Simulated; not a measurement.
# Cd3Pt: the cost of one run

Program: an electronic-structure code. Level of theory: DFT PBE, scalar-relativistic, plane waves, PAW. These are calculated values, not measurements.

## 1. Starting point

Symmetry: P6_3/mmc, No. 194, hexagonal system. Conventional cell: a = 5.996 Å, b = 5.996 Å, c = 4.807 Å, α = 90.00°, β = 90.00°, γ = 120.00°. Cd (site symmetry mm2) is surrounded by 8 Cd at 2.92 to 3.08 Å and 4 Pt at 2.94 to 3.00 Å. Around Pt (site symmetry -6m2) lie 12 Cd at 2.94 to 3.00 Å.

Structure file:

```cif
data_structure
_symmetry_space_group_name_H-M 'P 1'
_symmetry_Int_Tables_number 1
_cell_length_a 5.9963
_cell_length_b 5.9963
_cell_length_c 4.8071
_cell_angle_alpha 90.000
_cell_angle_beta 90.000
_cell_angle_gamma 120.000
_cell_volume 149.69
loop_
_atom_site_label
_atom_site_type_symbol
_atom_site_fract_x
_atom_site_fract_y
_atom_site_fract_z
_atom_site_occupancy
Cd1 Cd 0.34193 0.17097 0.75000 1
Cd2 Cd 0.82903 0.17097 0.75000 1
Cd3 Cd 0.82903 0.65807 0.75000 1
Cd4 Cd 0.65807 0.82903 0.25000 1
Cd5 Cd 0.17097 0.82903 0.25000 1
Cd6 Cd 0.17097 0.34193 0.25000 1
Pt1 Pt 0.66667 0.33333 0.25000 1
Pt2 Pt 0.33333 0.66667 0.75000 1
```

The structure comes from the Materials Project (structure only).

## 2. Self-consistent density

input.yaml

```yaml
crystal:
  lattice:
    - [5.9963247415, 0.0, 0.0]
    - [-2.9981623708, 5.1929695555, 0.0]
    - [0.0, 0.0, 4.80710239]
  atoms:
    - { symbol: Cd, position: [0.34193422, 0.17096711, 0.75] }
    - { symbol: Cd, position: [0.82903289, 0.17096711, 0.75] }
    - { symbol: Cd, position: [0.82903289, 0.65806578, 0.75] }
    - { symbol: Cd, position: [0.65806578, 0.82903289, 0.25] }
    - { symbol: Cd, position: [0.17096711, 0.82903289, 0.25] }
    - { symbol: Cd, position: [0.17096711, 0.34193422, 0.25] }
    - { symbol: Pt, position: [0.66666667, 0.33333333, 0.25] }
    - { symbol: Pt, position: [0.33333333, 0.66666667, 0.75] }
basis:
  ecutwfc: 500
  fft_grid_basis: typed
kpoints:
  mp_grid: { grid: [9, 9, 8] }
hamiltonian:
  xc: pbe
  pseudopotentials: { kind: paw }
scf:
  occupations: { method: gaussian, width: 0.05 }
output:
  forces: true
  stress: true
  eigenvalues: true
  bader: true
  write_density: true
  volumetric_format: npy
  elf: true
```

Command:

```bash
> dft run input.yaml --threads 2 --pin off --max-ram 4096MiB --backend cpu --events-out ev --progress --plain --runs-dir out
```

What time and memory should one allow on 2 threads of Arm Neoverse N1, shared host?

About 96 s, with a peak of 0.98 GiB.
